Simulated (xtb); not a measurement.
**One shape, several levels: doublet [C3H10Si2]+**

Aim: a comparison of 3 runs (GFN2-xTB, GFN0-xTB, GFN1-xTB) of doublet [C3H10Si2]+. 

The calculation is run with xtb 6.7.1.

8 further runs of the same task are left out: 8 set aside as unsound or not needed.

## (1) Starting point

[C3H10Si2]+ has 15 atoms, charge +1, and is taken as a doublet. As SMILES of the parent species, `C=C(C)[SiH2][SiH3]`. The coordinates come from a PBE0-D4/def2-TZVP relaxation. This is one conformer, not always the lowest. That shape belongs to the parent species and isn't relaxed for this state.

Bond lengths: C1–C2 1.332 Å, C2–C3 1.499 Å, C2–Si4 1.872 Å, Si4–Si5 2.344 Å, C1–H6 1.088 Å, C1–H7 1.085 Å, C3–H8 1.093 Å, C3–H9 1.095 Å, C3–H10 1.095 Å, Si4–H11 1.492 Å, Si4–H12 1.489 Å, Si5–H13 1.488 Å, Si5–H14 1.490 Å, Si5–H15 1.489 Å. Some angles: C1–C2–C3 122.0°, C1–C2–Si4 119.6°, C3–C2–Si4 118.4°, C2–Si4–Si5 110.7°, C2–C1–H6 121.4°, C2–C1–H7 122.1°, C2–C3–H8 111.5°, C2–C3–H9 111.0°, C2–C3–H10 111.3°, C2–Si4–H11 110.1°.

## (2) Energy and gradient at GFN2-xTB (run 1)

in.coord

```
$coord angs
    -0.6500000     1.3593000     1.5746000  C
    -0.7152000     0.4722000     0.5829000  C
    -1.6520000     0.6428000    -0.5751000  C
     0.4092000    -1.0244000     0.6050000  Si
     1.9424000    -0.9358000    -1.1652000  Si
    -1.2775000     2.2486000     1.5827000  H
     0.0249000     1.2368000     2.4154000  H
    -2.2476000     1.5537000    -0.4772000  H
    -2.3367000    -0.2074000    -0.6552000  H
    -1.1071000     0.6918000    -1.5233000  H
    -0.3960000    -2.2714000     0.4555000  H
     1.1394000    -1.0784000     1.9011000  H
     2.8273000     0.2529000    -1.0276000  H
     1.2256000    -0.8332000    -2.4670000  H
     2.7912000    -2.1582000    -1.1974000  H
$end
```

Started as:

```
$ xtb -c 1 -u 1 --grad --gfn 2 -- in.coord > xtb.out 2> xtb.err
```

Log:

```text
* xtb version 6.7.1
[...]
          :  # basis functions                  42          :
[...]
          :  # electrons                        29          :
[...]
          :  Hamiltonian                  GFN2-xTB          :
[...]
          :  net charge                          1          :
          :  unpaired electrons                  1          :
[...]
   *** convergence criteria satisfied after 15 iterations ***
[...]
         ::                     SUMMARY                     ::
         :::::::::::::::::::::::::::::::::::::::::::::::::::::
         :: total energy             -14.472017145188 Eh    ::
         :: gradient norm              0.064354154989 Eh/a0 ::
         :: HOMO-LUMO gap              3.759595112831 eV    ::
         ::.................................................::
         :: SCC energy               -14.678312514524 Eh    ::
         :: -> isotropic ES            0.108843549787 Eh    ::
         :: -> anisotropic ES         -0.009213134749 Eh    ::
         :: -> anisotropic XC          0.011264965684 Eh    ::
         :: -> dispersion             -0.008657893232 Eh    ::
         :: repulsion energy           0.206295369337 Eh    ::
         :: add. restraining           0.000000000000 Eh    ::
         :: total charge               1.000000000578 e     ::
         :::::::::::::::::::::::::::::::::::::::::::::::::::::
[...]
        15        1.0000           -0.5493400             -14.9483 (HOMO)
        16                         -0.4111774             -11.1887 (LUMO)
[...]
     #   Z          covCN         q      C6AA      α(0)
     1   6          2.871    -0.069    29.712     8.935
     2   6          2.836    -0.062    29.543     8.907
     3   6          3.764    -0.127    22.988     6.834
     4  14          3.674     0.478    97.870    18.956
     5  14          3.663     0.470    98.147    18.988
     6   1          0.925     0.106     1.728     2.056
     7   1          0.925     0.076     2.020     2.223
     8   1          0.924     0.089     1.886     2.148
     9   1          0.924     0.077     2.008     2.216
    10   1          0.924     0.067     2.113     2.273
    11   1          0.909    -0.021     3.463     2.911
    12   1          0.910    -0.029     3.625     2.978
    13   1          0.911    -0.020     3.424     2.894
    14   1          0.910    -0.019     3.413     2.890
[...]
molecular dipole:
                 x           y           z       tot (Debye)
 q only:        1.266      -0.955      -0.289
   full:        1.280      -0.911      -0.271       4.053
molecular quadrupole (traceless):
[...]
          | TOTAL ENERGY              -14.472017145188 Eh   |
          | GRADIENT NORM               0.064354154989 Eh/α |
          | HOMO-LUMO GAP               3.759595112831 eV   |
           -------------------------------------------------
[...]
```

Standard error:

```text
normal termination of xtb
```

It took 0.039 s on 1 thread of Arm Neoverse N1, shared host.

## (3) Energy and gradient at GFN0-xTB (run 2)

input.xyz

```xyz
15

C     -0.650000     1.359300     1.574600
C     -0.715200     0.472200     0.582900
C     -1.652000     0.642800    -0.575100
Si     0.409200    -1.024400     0.605000
Si     1.942400    -0.935800    -1.165200
H     -1.277500     2.248600     1.582700
H      0.024900     1.236800     2.415400
H     -2.247600     1.553700    -0.477200
H     -2.336700    -0.207400    -0.655200
H     -1.107100     0.691800    -1.523300
H     -0.396000    -2.271400     0.455500
H      1.139400    -1.078400     1.901100
H      2.827300     0.252900    -1.027600
H      1.225600    -0.833200    -2.467000
H      2.791200    -2.158200    -1.197400
```

Started as:

```
$ xtb input.xyz --json --grad -c 1 -u 1 --gfn0 > xtb.out 2> xtb.err
```

Log, shortened:

```text
* xtb version 6.7.1
[...]
          :  # basis functions                  52          :
[...]
          :  # electrons                        29          :
[...]
 Zeroth order Hamiltonian       ...        0 min,  0.001 sec ( 12.020%)
[...]
         ::                     SUMMARY                     ::
         :::::::::::::::::::::::::::::::::::::::::::::::::::::
         :: total energy             -13.833796382764 Eh    ::
         :: gradient norm              0.042925491526 Eh/a0 ::
         :: HOMO-LUMO gap              2.662240076729 eV    ::
         ::.................................................::
         :: H0 energy                -15.319271177441 Eh    ::
         :: repulsion energy           0.225437677963 Eh    ::
         :: electrostat energy         1.263902180298 Eh    ::
         :: -> Gsolv                   0.000000000000 Eh    ::
         ::    -> Gsasa                0.000000000000 Eh    ::
         ::    -> Gshift               0.000000000000 Eh    ::
         :: dispersion energy         -0.003865063585 Eh    ::
         :: short-range corr.          0.000000000000 Eh    ::
         :: add. restraining           0.000000000000 Eh    ::
         :: total charge               1.000000000000 e     ::
         :::::::::::::::::::::::::::::::::::::::::::::::::::::
[...]
        15        1.0000           -0.3769852             -10.2583 (HOMO)
        16                         -0.2791497              -7.5961 (LUMO)
[...]
          | TOTAL ENERGY              -13.833796382764 Eh   |
          | GRADIENT NORM               0.042925491526 Eh/α |
          | HOMO-LUMO GAP               2.662240076729 eV   |
           -------------------------------------------------
[...]
```

Standard error:

```text
normal termination of xtb
```

It took 0.034 s on 1 thread of Arm Neoverse N1, shared host.

## (4) Energy and forces at GFN1-xTB (run 3)

struc.xyz

```xyz
15

C     -0.65000     1.35930     1.57460
C     -0.71520     0.47220     0.58290
C     -1.65200     0.64280    -0.57510
Si     0.40920    -1.02440     0.60500
Si     1.94240    -0.93580    -1.16520
H     -1.27750     2.24860     1.58270
H      0.02490     1.23680     2.41540
H     -2.24760     1.55370    -0.47720
H     -2.33670    -0.20740    -0.65520
H     -1.10710     0.69180    -1.52330
H     -0.39600    -2.27140     0.45550
H      1.13940    -1.07840     1.90110
H      2.82730     0.25290    -1.02760
H      1.22560    -0.83320    -2.46700
H      2.79120    -2.15820    -1.19740
```

Started as:

```
$ xtb struc.xyz --json --gfn 1 --chrg 1 --uhf 1 --grad -P 1 | tee xtb.out
```

Log:

```text
* xtb version 6.7.1
[...]
          :  # basis functions                  52          :
[...]
          :  # electrons                        29          :
[...]
          :  Hamiltonian                  GFN1-xTB          :
[...]
          :  net charge                          1          :
          :  unpaired electrons                  1          :
[...]
   *** convergence criteria satisfied after 11 iterations ***
[...]
         ::                     SUMMARY                     ::
         :::::::::::::::::::::::::::::::::::::::::::::::::::::
         :: total energy             -14.905662428717 Eh    ::
         :: gradient norm              0.043649353143 Eh/a0 ::
         :: HOMO-LUMO gap              3.526786780652 eV    ::
         ::.................................................::
         :: SCC energy               -15.102905550223 Eh    ::
         :: -> electrostatic           0.089749546608 Eh    ::
         :: repulsion energy           0.203304237352 Eh    ::
         :: dispersion energy         -0.006061115845 Eh    ::
         :: halogen bond corr.         0.000000000000 Eh    ::
         :: add. restraining           0.000000000000 Eh    ::
         :: total charge               1.000000000104 e     ::
         :::::::::::::::::::::::::::::::::::::::::::::::::::::
[...]
        15        1.0000           -0.5779827             -15.7277 (HOMO)
        16                         -0.4483757             -12.2009 (LUMO)
[...]
     #   Z sym  total        # sym  WBO       # sym  WBO       # sym  WBO
 ---------------------------------------------------------------------------
     1   6      3.976 --     2      1.789     7      0.956     6      0.953
                             4      0.180
     2   6      3.970 --     1      1.789     4      1.018     3      0.995
     3   6      3.993 --     2      0.995     8      0.966     9      0.960
                            10      0.955
     4  14      3.917 --     2      1.018    12      0.868    11      0.865
                             5      0.725     1      0.180
     5  14      3.585 --    13      0.876    14      0.874    15      0.872
                             4      0.725
     6   1      0.985 --     1      0.953
     7   1      0.998 --     1      0.956
     8   1      0.994 --     3      0.966
     9   1      0.998 --     3      0.960
[...]
          | TOTAL ENERGY              -14.905662428717 Eh   |
          | GRADIENT NORM               0.043649353143 Eh/α |
          | HOMO-LUMO GAP               3.526786780652 eV   |
           -------------------------------------------------
[...]
```

Standard error:

```text
normal termination of xtb
```

It took 0.047 s on 1 thread of Arm Neoverse N1, shared host.

## (5) The series

```csv
run,level,energy (Eh),HOMO energy (eV),LUMO energy (eV),dispersion energy (kJ/mol),wall time
1,GFN2-xTB,-14.472017,-14.95,-11.19,-22.73,0.039 s
2,GFN0-xTB,-13.833796,-10.26,-7.60,-10.15,0.034 s
3,GFN1-xTB,-14.905662,-15.73,-12.20,-15.91,0.047 s
```

## (6) What came out

| quantity | value |
| --- | --- |
| run 3: total energy | -14.90566 Eh |
| run 3: HOMO energy (partly filled) | -15.73 eV |
| run 3: LUMO energy | -12.20 eV |
| run 3: dispersion energy | -15.91 kJ/mol |
| run 3: largest force on an atom | 1.320 eV/Å |

**Reading.** Force-field and semi-empirical energies have zeros of their own, so their totals don't compare. All runs together took 0.12 s, the longest 0.047 s.
